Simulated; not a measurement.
# CrB4Mo: one candidate of a structure search, part 2 of 2

Where does this trial cell of CrB4Mo go when cell and atoms are let free?

DFT PBE, scalar-relativistic, plane waves, PAW. Earlier steps stand in the parts before.

## 4. Coarse relaxation, continued

The end of the coarse run is made exact in the group found at a tolerance of 0.06 Å and reduced to its primitive cell.

input.yaml reads:

```yaml
crystal:
  lattice:
    - [4.2337335797, 0.0, 0.0]
    - [0.0, 4.2337335797, 0.0]
    - [0.0, 0.0, 3.2709619023]
  atoms:
    - { symbol: Cr, position: [0.5, 0.5, 0.0], spin: 1.57 }
    - { symbol: B, position: [0.0, 0.5, 0.2510336607] }
    - { symbol: B, position: [0.5, 0.0, 0.7489663393] }
    - { symbol: B, position: [0.5, 0.0, 0.2510336607] }
    - { symbol: B, position: [0.0, 0.5, 0.7489663393] }
    - { symbol: Mo, position: [0.0, 0.0, 0.0] }
basis:
  ecutwfc: 420
kpoints:
  mp_grid: { grid: [4, 4, 6] }
hamiltonian:
  xc: pbe
scf:
  occupations: { method: gaussian, width: 0.1 }
  lower_state_search: "off"
output:
  forces: true
  stress: true
  eigenvalues: true
  populations: true
magnetization:
  spin_polarized: true
relax:
  adjacent_minimum: "off"
  f_tol: 0.04
  max_steps: 70
  cell: { stress_tol: 0.4 }
```

Run with:

```console
$ dft run input.yaml --threads 4 --pin off --max-ram 8192MiB --backend cpu --events-out ev --progress --plain --runs-dir out
```

Log (excerpt; [...] marks lines left out):

```text
[...]
relax step   4: F+E_penalty+E_count = -8955.67230243 eV  Δ(F+E_penalty+E_count) = +3.409e-4 eV  max|allowed force component| = 2.239e-2 eV/Å  Δτ_max = 0.0000 Å  P = -0.062 GPa  Ω = 58.253 Å³  stress off target by 1.95e-1 GPa  SCF on the basis re-selected at this cell (its energy is not [...]
SCF converged after 5 iterations
Magnetization: 1.0234 μB (20.5117 up, 19.4883 down)
Absolute magnetization: 1.4138 μB (∫|ρ↑−ρ↓|, with the PAW one-centre terms)
Spin contamination: 0.0930 ħ² per cell (⟨S²⟩ above its minimum at these occupations)
Per-site moments (μB) at R_I (Å): [(1.0195994469850964, 0.9313425351745586), (-0.007693956648782071, 0.6787193950315391), (-0.007693956648781956, 0.6787193950315391), (-0.0076939566487819605, 0.6787193950315391), (-0.0076939566487820655, 0.6787193950315391), (-0.045505984973784594, [...]
  cell:  # Å, volume = 58.2530 Å³
    - [4.2016211351537045, 0.0, 0.0]
    - [1.0494453714733637e-34, 4.2016211351537045, 0.0]
    - [0.0, 0.0, 3.299775932110521]
  atoms:
    - { symbol: Cr, position: [0.5, 0.5, 1.104875981306029e-20] }
    - { symbol: B, position: [-1.0424816235602999e-34, 0.5, 0.2506830182649353] }
    - { symbol: B, position: [0.5, 2.843131700618999e-35, 0.7493169817350648] }
    - { symbol: B, position: [0.5, 2.2745053604951992e-35, 0.2506830182649353] }
    - { symbol: B, position: [1.0614358348977594e-34, 0.5, 0.7493169817350648] }
    - { symbol: Mo, position: [-1.7532645487150494e-34, -3.6960712108046985e-35, 1.104875981306029e-20] }
--- Löwdin populations: 6 sites ---
  site symbol       q [e]    m [muB]
     0     Cr     13.2891     1.2102
     1      B      3.3103    -0.0267
     2      B      3.3103    -0.0267
     3      B      3.3103    -0.0267
     4      B      3.3103    -0.0267
     5     Mo     13.3674    -0.0804
  spilling = 0.002561 (of n_electrons = 40.000000)
```

Wall time 7.7 s (4 threads of AMD EPYC 7R43 (Zen 3), shared host); peak memory 0.48 GiB.

Site by site:

```csv
atom,moment in the atom's sphere (μB),Löwdin electrons
Cr1,1.02,13.29
B2,-0.01,3.31
B3,-0.01,3.31
B4,-0.01,3.31
B5,-0.01,3.31
Mo6,-0.05,13.37
```

## 5. Final relaxation

The end of the coarse run is made exact in the group found at a tolerance of 0.06 Å and reduced to its primitive cell.

input.yaml reads:

```yaml
crystal:
  lattice:
    - [4.2016211352, 0.0, 0.0]
    - [0.0, 4.2016211352, 0.0]
    - [0.0, 0.0, 3.2997759321]
  atoms:
    - { symbol: Cr, position: [0.5, 0.5, 0.0], spin: 1.12 }
    - { symbol: B, position: [0.0, 0.5, 0.2506830183] }
    - { symbol: B, position: [0.5, 0.0, 0.7493169817] }
    - { symbol: B, position: [0.5, 0.0, 0.2506830183] }
    - { symbol: B, position: [0.0, 0.5, 0.7493169817] }
    - { symbol: Mo, position: [0.0, 0.0, 0.0] }
basis:
  ecutwfc: 420
kpoints:
  mp_grid: { grid: [10, 10, 12] }
hamiltonian:
  xc: pbe
scf:
  occupations: { method: gaussian, width: 0.1 }
output:
  forces: true
  stress: true
  eigenvalues: true
  populations: true
  write_density: true
  write_potential: true
  elf: true
  volumetric_format: npy
magnetization:
  spin_polarized: true
relax:
  adjacent_minimum: "off"
  f_tol: 0.01
  max_steps: 80
  cell: { stress_tol: 0.05 }
```

Run with:

```console
$ dft run input.yaml --threads 4 --pin off --max-ram 8192MiB --backend cpu --events-out ev --progress --plain --runs-dir out
```

Log:

```text
Warning: RAYON_NUM_THREADS=4 ignored (pool sized by the plan → 4); use --threads N
[... 10 set-up lines as earlier in the session ...]
Crystal: 6 atoms, lattice volume = 58.253 Å³
Basis set: ecut = 420 eV, 1119 PW (Γ), exchange–correlation on 60×60×48 points (8 copies of the dense FFT grid, shifted against one another)
Bands: 27, of which v1, the nominal top of the filled ones, is band 20 counted from 1 (19 counted from 0)
Symmetry: 16 space group operations
Space group: P4/mmm (ITA 123), of the structure as read, at distance tolerance 3.9e-5 Å
Magnetic group: BNS 123.339 (UNI 999), of the structure as read, at distance tolerance 3.9e-5 Å
k-points: 147 of 1200
[... 8 set-up lines as earlier in the session ...]
Starting moments: Σ|m| = 1.12 μB on 1 of 6 sites
[... 2 set-up lines as earlier in the session ...]
SCF iter   1: F=—  HF=-8963.543172 eV  |F-HF|=—  |Δ(HF+E_count)|=         —  Δρ=1.22e-1 (↑1.22e-1 ↓1.04e-1)  dr2=4.44e1  dr2_m=9.31e-2  M=0.682 μB ∫|m|=0.946 μB  β_m=0.30  ethr=3.10e-3  ⟨swp⟩=5.7  Hψ=31240  notcnv=0
Mixer restart at iter 1: flushing history
preconditioner: auto → Kerker (q_TF=auto, 2.563 Å⁻¹)  [metal: Δε(μ)=0.002 eV  Ē_g=7.913 eV  σ=0.100 eV  W_gap=0.01  n_scr=18 (ndim 8)  ℏωp=23.8 eV  f_vac=0.000  D(μ)=2.45/eV (n_scr^D=18)]
spin=Collinear: Kerker preconditioning applied to the charge; magnetization (m = ρ↑ − ρ↓) channel mixes plain (no charge-response kernel on spin).
SCF iter   2: F=—  HF=-8957.814029 eV  |F-HF|=—  |Δ(HF+E_count)|=    5.73e0  Δρ=5.04e-2 (↑5.04e-2 ↓4.89e-2)  dr2=9.49e0  dr2_m=1.15e-2  M=0.817 μB ∫|m|=1.026 μB  β_m=0.40  ethr=3.10e-3  ⟨swp⟩=3.0  Hψ=19365  notcnv=0  defer=463
SCF iter   3: F=—  HF=-8955.618152 eV  |F-HF|=—  |Δ(HF+E_count)|=    2.20e0  Δρ=1.92e-2 (↑1.92e-2 ↓1.65e-2)  dr2=6.70e-1  dr2_m=1.43e-2  M=0.904 μB ∫|m|=1.097 μB  β_m=0.65  ethr=3.10e-3  ⟨swp⟩=3.0  Hψ=16142  notcnv=0  defer=475
SCF iter   4: F=—  HF=-8955.548482 eV  |F-HF|=—  |Δ(HF+E_count)|=   6.97e-2  Δρ=1.34e-2 (↑1.34e-2 ↓9.32e-3)  dr2=4.11e-1  dr2_m=3.55e-3  M=0.934 μB ∫|m|=1.154 μB  β_m=0.54  ethr=1.67e-3  ⟨swp⟩=2.1  Hψ=16670  notcnv=0  defer=462
SCF iter   5: F=—  HF=-8955.635025 eV  |F-HF|=—  |Δ(HF+E_count)|=   8.65e-2  Δρ=6.18e-3 (↑6.18e-3 ↓3.71e-3)  dr2=9.45e-2  dr2_m=1.59e-3  M=0.946 μB ∫|m|=1.169 μB  β_m=0.77  ethr=1.03e-3  ⟨swp⟩=2.1  Hψ=10562  notcnv=0  defer=462
SCF iter   6: F=—  HF=-8955.684101 eV  |F-HF|=—  |Δ(HF+E_count)|=         —  Δρ=1.22e-2 (↑1.22e-2 ↓8.56e-3)  dr2=2.18e-2  dr2_m=5.48e-2  M=1.179 μB ∫|m|=1.459 μB  β_m=0.77  ethr=2.36e-4  ⟨swp⟩=2.1  Hψ=13244  notcnv=0  defer=460
Mixer restart at iter 6: flushing history
SCF iter   7: F=—  HF=-8955.670399 eV  |F-HF|=—  |Δ(HF+E_count)|=   1.37e-2  Δρ=6.22e-3 (↑1.39e-3 ↓6.22e-3)  dr2=2.37e-2  dr2_m=5.27e-3  M=1.191 μB ∫|m|=1.499 μB  β_m=0.84  ethr=5.46e-5  ⟨swp⟩=2.1  Hψ=16783  notcnv=0  defer=447
SCF iter   8: F=—  HF=-8955.678289 eV  |F-HF|=—  |Δ(HF+E_count)|=   7.89e-3  Δρ=8.39e-3 (↑8.39e-3 ↓2.73e-3)  dr2=1.87e-2  dr2_m=1.53e-2  M=1.275 μB ∫|m|=1.620 μB  β_m=0.82  ethr=5.46e-5  ⟨swp⟩=2.0  Hψ=15849  notcnv=0  defer=441
SCF iter   9: F=—  HF=-8955.672694 eV  |F-HF|=—  |Δ(HF+E_count)|=   5.60e-3  Δρ=8.68e-4 (↑8.68e-4 ↓6.81e-4)  dr2=1.82e-3  dr2_m=1.13e-4  M=1.301 μB ∫|m|=1.678 μB  β_m=0.76  ethr=4.67e-5  ⟨swp⟩=2.0  Hψ=15512  notcnv=0  defer=440
SCF iter  10: F=—  HF=-8955.672406 eV  |F-HF|=—  |Δ(HF+E_count)|=   2.88e-4  Δρ=6.72e-4 (↑6.72e-4 ↓3.71e-4)  dr2=6.08e-4  dr2_m=1.54e-5  M=1.300 μB ∫|m|=1.685 μB  β_m=0.88  ethr=4.55e-6  ⟨swp⟩=2.0  Hψ=9887  notcnv=0  defer=441
SCF iter  11: F=—  HF=-8955.672610 eV  |F-HF|=—  |Δ(HF+E_count)|=   2.04e-4  Δρ=4.60e-4 (↑4.60e-4 ↓9.17e-5)  dr2=1.03e-4  dr2_m=3.86e-5  M=1.297 μB ∫|m|=1.682 μB  β_m=0.94  ethr=1.52e-6  ⟨swp⟩=2.2  Hψ=9967  notcnv=0  defer=440
SCF iter  12: F=—  HF=-8955.672601 eV  |F-HF|=—  |Δ(HF+E_count)|=   8.95e-6  Δρ=1.26e-4 (↑1.26e-4 ↓6.54e-5)  dr2=3.01e-6  dr2_m=4.74e-6  M=1.298 μB ∫|m|=1.687 μB  β_m=0.97  ethr=2.59e-7  ⟨swp⟩=2.2  Hψ=11190  notcnv=0  defer=441
SCF iter  13: F=—  HF=-8955.672600 eV  |F-HF|=—  |Δ(HF+E_count)|=   8.58e-7  Δρ=1.70e-5 (↑1.70e-5 ↓1.53e-5)  dr2=5.57e-7  dr2_m=3.88e-8  M=1.297 μB ∫|m|=1.685 μB  β_m=0.98  ethr=7.52e-9  ⟨swp⟩=2.2  Hψ=11156  notcnv=0  defer=440
SCF iter  14: F=—  HF=-8955.672600 eV  |F-HF|=—  |Δ(HF+E_count)|=   2.03e-8  Δρ=5.21e-6 (↑5.21e-6 ↓3.13e-6)  dr2=4.99e-8  dr2_m=2.92e-9  M=1.297 μB ∫|m|=1.686 μB  β_m=0.99  ethr=1.39e-9  ⟨swp⟩=2.1  Hψ=10534  notcnv=0  defer=440
iter 15 did not close the SCF: its close was put off until two iterations running show no level that it waits for move by more than its bar (scf_convergence_deferred on its scf_iter line)
SCF iter  15: F=-8955.672600 eV  HF=-8955.672600 eV  |F-HF|=1.64e-8  |Δ(HF+E_count)|=   4.78e-9  Δρ=3.30e-6 (↑3.30e-6 ↓1.26e-6)  dr2=1.77e-8  dr2_m=7.57e-10  M=1.297 μB ∫|m|=1.686 μB  β_m=1.00  ethr=1.25e-10  ⟨swp⟩=11.9  Hψ=48488  notcnv=0
iter 16 did not close the SCF: its close was put off until two iterations running show no level that it waits for move by more than its bar (scf_convergence_deferred on its scf_iter line)
SCF iter  16: F=-8955.672600 eV  HF=-8955.672600 eV  |F-HF|=4.90e-9  |Δ(HF+E_count)|=  1.18e-10  Δρ=1.25e-6 (↑1.25e-6 ↓1.11e-6)  dr2=5.18e-9  dr2_m=2.27e-11  M=1.297 μB ∫|m|=1.686 μB  β_m=1.00  ethr=4.42e-11  ⟨swp⟩=5.1  Hψ=37188  notcnv=0
SCF iter  17: F=-8955.672600 eV  HF=-8955.672600 eV  |F-HF|=9.17e-10  |Δ(HF+E_count)|=  2.16e-10  Δρ=5.88e-7 (↑5.88e-7 ↓4.56e-7)  dr2=9.51e-10  dr2_m=5.55e-12  M=1.297 μB ∫|m|=1.686 μB  ethr=1.29e-11  ⟨swp⟩=4.0  Hψ=32234  notcnv=0
SCF 1 converged in 17 iterations: F = -8955.672600 eV  dr2 = 9.51e-10
relax step   1: F+E_penalty+E_count = -8955.67259995 eV  Δ(F+E_penalty+E_count) = +0.000e0 eV  max|allowed force component| = 2.104e-1 eV/Å  Δτ_max = 0.0000 Å  P = +0.629 GPa  Ω = 58.253 Å³  (17 SCF iters, dr2 threshold 1.00e-7 eV, accepted)
[... 17 lines left out ...]
relax step   2: F+E_penalty+E_count = -8955.67626012 eV  Δ(F+E_penalty+E_count) = -3.660e-3 eV  max|allowed force component| = 9.896e-2 eV/Å  Δτ_max = 0.0014 Å  P = +0.030 GPa  Ω = 58.437 Å³  energy of the carried Pulay correction = -2.196e-4 eV  (9 SCF iters, dr2 threshold 6.00e-7 eV, accepted)
[... 14 lines left out ...]
relax step   3: F+E_penalty+E_count = -8955.67752823 eV  Δ(F+E_penalty+E_count) = -1.268e-3 eV  max|allowed force component| = 1.890e-2 eV/Å  Δτ_max = 0.0016 Å  P = +0.186 GPa  Ω = 58.428 Å³  energy of the carried Pulay correction = -2.079e-4 eV  (9 SCF iters, dr2 threshold 6.00e-7 eV, accepted)
[... 14 lines left out ...]
relax step   4: F+E_penalty+E_count = -8955.67750734 eV  Δ(F+E_penalty+E_count) = +2.089e-5 eV  max|allowed force component| = 4.598e-3 eV/Å  Δτ_max = 0.0004 Å  P = +0.005 GPa  Ω = 58.480 Å³  energy of the carried Pulay correction = -2.708e-4 eV  (9 SCF iters, dr2 threshold 1.34e-7 eV, accepted)
[... 13 lines left out ...]
relax step   5: F+E_penalty+E_count = -8955.67772660 eV  Δ(F+E_penalty+E_count) = -2.193e-4 eV  max|allowed force component| = 4.647e-3 eV/Å  Δτ_max = 0.0000 Å  P = +0.007 GPa  Ω = 58.480 Å³  stress off target by 2.89e-2 GPa  SCF on the basis re-selected at this cell (its energy is not comparable with the rows above)  (8 SCF iters)
basis re-selected at this cell: Δ(F+E_penalty+E_count) = -2.193e-4 eV, ΔP = +0.002 GPa vs the last step (what re-selecting the basis moved, of the pressure what is left beyond the Pulay correction that the steps carried, after the strain that the cell walked since its last selection, with what the two solves' SCF thresholds leave and, on support functions, any second-order correction that the steps lacked; it is no measure of the basis error at this ecutwfc). This SCF's stress stands 2.89e-2 GPa from its target on what of the cell is left free (relax.cell.stress_tol is 5.00e-2 GPa) and its largest allowed force component is 4.65e-3 eV/Å (relax.f_tol is 1.00e-2 eV/Å): within both
SCF converged after 8 iterations
Magnetization: 1.3579 μB (20.6789 up, 19.3211 down)
Absolute magnetization: 1.8160 μB (∫|ρ↑−ρ↓|, with the PAW one-centre terms)
Spin contamination: 0.1646 ħ² per cell (⟨S²⟩ above its minimum at these occupations)
Per-site moments (μB) at R_I (Å): [(1.3365136559233457, 0.9347674927297386), (-0.011008443282412112, 0.6730348394640788), (-0.011008443282412171, 0.6730348394640788), (-0.011008443282412192, 0.6730348394640788), (-0.011008443282412097, 0.6730348394640788), (-0.057542593222422035, 0.9347674927297386)]
Free energy (F): -8955.677727 eV
Harris-Foulkes:  -8955.677727 eV  (|F-HF|=4.37e-11)
Internal energy: -8955.663108 eV  (E = F + TS)
E sigma→0 (E₀):  -8955.670417 eV
Entropy (-TS):   -0.014619 eV (-2.436 meV/atom)
Fermi energy:    13.812604 eV
--- Per-component energies (eV) ---
  E_band       = -282.261827
  E_kinetic    = 979.087453
  E_local      = -2774.637888  (includes V_loc(G=0)·N_el)
  E_nonlocal   = 270.901529
  E_hartree    = 1098.436542
  E_xc         = -451.171799
  E_vxc        = -559.029479  (∫ρ·V_xc dr)
  E_paw        = -4711.817867  (= ΣΔE_a)
  E_vpaw       = -395.456626  (= ΣTr[D̂ρ^β])
  E_aug_tail   = 0.000392  (compensation charges beyond the density's cutoff)
  E_ewald      = -3366.461470
  E_smearing   = -0.014619  (= −TS)
  E_closure    = 0.000000  (closes the sum)
  Σ components = -8955.677727   (vs F -8955.677727, Δ=0.00e0)
--- Forces (eV/Å), atoms counted from 1 ---
  atom   1  Cr     0.00000000     0.00000000     0.00000000
  atom   2  B      0.00000000     0.00000000     0.00464722
  atom   3  B      0.00000000     0.00000000    -0.00464722
  atom   4  B      0.00000000     0.00000000     0.00464722
  atom   5  B      0.00000000     0.00000000    -0.00464722
  atom   6  Mo     0.00000000    -0.00000000     0.00000000
  max |Σ_I F_I| component: 1.04e-17 eV/Å
--- Stress (GPa, compression-positive) ---
       -0.004160       0.000000       0.000000
        0.000000      -0.004160       0.000000
        0.000000       0.000000       0.028936
  P = ⅓ Tr σ = 0.0069 GPa (0.069 kbar)
--- Band table (eV; the first three rows and the last of 294) ---
  k-point 0 ↑: bands = ["-58.4234", "-46.8461", "-29.7894", "-29.7817", "-29.7817", "-21.0901", "-21.0901", "-20.7895", "1.4090", "3.6988", "7.8543", "9.5399", "9.5399", "10.1263", "10.9582", "11.9792", "11.9792", "12.5749", "13.6922", "13.6922", "13.7332", "13.7332", "13.9308", "14.5628", "15.5342", "15.9248", "18.8277"]
[... 3 lines left out ...]
--- Relaxed structure (4 steps of the walk, 4 accepted, 1 SCFs on fresh bases) ---
  F+E_penalty+E_count = -8955.67772660 eV   max|allowed force component| = 4.647e-3 eV/Å   (the final SCF, on the basis selected at the relaxed cell)
  cell:  # Å, volume = 58.4804 Å³
    - [4.220759685519537, -1.1741957169883929e-34, 0.0]
    - [-1.1741957169883929e-34, 4.220759685519537, 0.0]
    - [0.0, 0.0, 3.282683840462958]
  atoms:
    - { symbol: Cr, position: [0.5, 0.5, -3.2856842246119145e-20] }
    - { symbol: B, position: [9.90764562953352e-36, 0.5, 0.25148389395429804] }
    - { symbol: B, position: [0.5, 1.4175095403700074e-36, 0.7485161060457021] }
    - { symbol: B, position: [0.5, 1.4175095403700074e-36, 0.25148389395429804] }
    - { symbol: B, position: [-1.5517999178787447e-36, 0.5, 0.7485161060457021] }
    - { symbol: Mo, position: [6.326568895967187e-36, -1.4921153056526387e-38, -3.2856842246119145e-20] }
--- Löwdin populations: 6 sites ---
  site symbol       q [e]    m [muB]
     0     Cr     13.2642     1.5925
     1      B      3.3211    -0.0353
     2      B      3.3211    -0.0353
     3      B      3.3211    -0.0353
     4      B      3.3211    -0.0353
     5     Mo     13.3481    -0.0947
  spilling = 0.002586 (of n_electrons = 40.000000)
```

It took 45 s on 4 threads of AMD EPYC 7R43 (Zen 3), shared host; peak memory 0.75 GiB.

Step by step:

```csv
step,energy from step 1 (eV/cell),largest force component (eV/Å),pressure (GPa),volume (Å³)
1,0.0000,0.2104,0.63,58.25
2,-0.0037,0.0990,0.03,58.44
3,-0.0049,0.0189,0.19,58.43
4,-0.0049,0.0046,0.01,58.48
5,-0.0051,0.0046,0.01,58.48
```

Step 1 is the start. Step 5 repeats the geometry before it on a plane-wave basis chosen anew for that cell, so its energy need not be comparable with the rows above.

|  | before | after | change |
| --- | --- | --- | --- |
| a (Å) | 4.202 | 4.221 | +0.5 % |
| b (Å) | 4.202 | 4.221 | +0.5 % |
| c (Å) | 3.300 | 3.283 | -0.5 % |
| volume (Å³/atom) | 9.71 | 9.75 | +0.4 % |
| shortest distance (Å) | 1.645 | 1.632 | -0.8 % |
| space group (0.01 Å) | P4/mmm | P4/mmm | same |

Forces and stress were held to the start's 16 operations: a distortion of lower symmetry was not tested.

Site by site:

```csv
atom,moment in the atom's sphere (μB),Löwdin electrons
Cr1,1.34,13.26
B2,-0.01,3.32
B3,-0.01,3.32
B4,-0.01,3.32
B5,-0.01,3.32
Mo6,-0.06,13.35
```

Density in a lattice plane of the grid's cell (edges 4.22 and 3.28 Å, at 0.000 of the third edge), which holds B and Mo.

Ten even steps from ' ' (0.15 e/Å³) to '@' (6.53 e/Å³):
```
@@@@%%**--..        ..........        ..--**%%@@
%%%%**==::..        ..........        ..::==**%%
++==--::..                              ..::--==
::....                                      ....
                                                
                      ......                    
                    ..........                  
                      ......                    
                    ..........                  
                      ......                    
                                                
::....                                      ....
++==--::..                              ..::--==
%%%%**==::..        ..........        ..::==**%%
@@@@%%**--..        ..........        ..--**%%@@
@@@@@@##--..          ......          ..--##@@@@
```
Columns run along the first of these edges and rows up along the second, over one cell in 24 and 16 even steps from the bottom left corner. Atoms in the plane (fractional): B at (0.50, 0.75), B at (0.50, 0.25), Mo at (0.00, 1.00).

ELF in the same plane.

Values, 10 rows by 12 columns:
```
0.58 0.73 0.57 0.31 0.60 0.63 0.51 0.63 0.60 0.31 0.57 0.73
0.64 0.61 0.38 0.40 0.61 0.24 0.03 0.24 0.61 0.40 0.38 0.61
0.25 0.22 0.22 0.45 0.59 0.21 0.03 0.21 0.59 0.45 0.22 0.22
0.17 0.17 0.22 0.43 0.67 0.72 0.70 0.72 0.67 0.43 0.22 0.17
0.28 0.24 0.24 0.41 0.71 0.88 0.92 0.88 0.71 0.41 0.24 0.24
0.17 0.17 0.22 0.43 0.67 0.72 0.70 0.72 0.67 0.43 0.22 0.17
0.25 0.22 0.22 0.45 0.59 0.21 0.03 0.21 0.59 0.45 0.22 0.22
0.64 0.61 0.38 0.40 0.61 0.24 0.03 0.24 0.61 0.40 0.38 0.61
0.58 0.73 0.57 0.31 0.60 0.63 0.51 0.63 0.60 0.31 0.57 0.73
0.24 0.64 0.61 0.27 0.56 0.77 0.80 0.77 0.56 0.27 0.61 0.64
```
Columns run along the first of these edges and rows up along the second, over one cell in 12 and 10 even steps from the bottom left corner. Atoms in the plane (fractional): B at (0.50, 0.75), B at (0.50, 0.25), Mo at (0.00, 1.00).

Both are smooth fields of the valence electrons: close to the nuclei they are not physical.

Spin density (up less down) in a lattice plane of the grid's cell (edges 4.22 and 3.28 Å, at 0.000 of the third edge), which holds B and Mo.

Ten even steps from '0' (-0.05 e/Å³) to '9' (0.01 e/Å³):
```
446787766566666566778764
246888765556665556788864
025787766556665566778752
125777776666766667777752
445677777777877777777654
556777888889998888877765
666778888899999888887766
666778888999999988887766
666778888899999888887766
556777888889998888877765
445677777777877777777654
125777776666766667777752
025787766556665566778752
246888765556665556788864
446787766566666566778764
444677666566666566677644
```
Columns run along the first of these edges and rows up along the second, over one cell in 24 and 16 even steps from the bottom left corner. Atoms in the plane (fractional): B at (0.50, 0.75), B at (0.50, 0.25), Mo at (0.00, 1.00).

Maxima of ELF outside the ion cores: 0.92 on the B–B line, 0.7 Å from B; 0.64 in the shell around B, 0.8 Å from B.

## 6. Outcome

The summary covers parts 1 to 2. Changes of volume or cell count from the first structure of part 1.

```
                              quantity                                                                      value
symmetry at the end (tolerance 0.05 Å)                                               space group P4/mmm (No. 123)
                     conventional cell  a = 4.221 Å, b = 4.221 Å, c = 3.283 Å, α = 90.00°, β = 90.00°, γ = 90.00°
                                volume                                                               9.75 Å³/atom
              energy over the elements                                                              +0.29 eV/atom
                       gap on the mesh                                                               none (metal)
                          total moment                                                               1.36 μB/cell
```

The symmetry goes from space group Amm2 (No. 38) to space group P4/mmm (No. 123), and the volume per atom shrinks by 12.0 % from the first guess. With a positive formation energy it can't be a ground state. No finished test with a distortion of lower symmetry is shown, so the end may be a saddle point. Other magnetic orders were not searched.
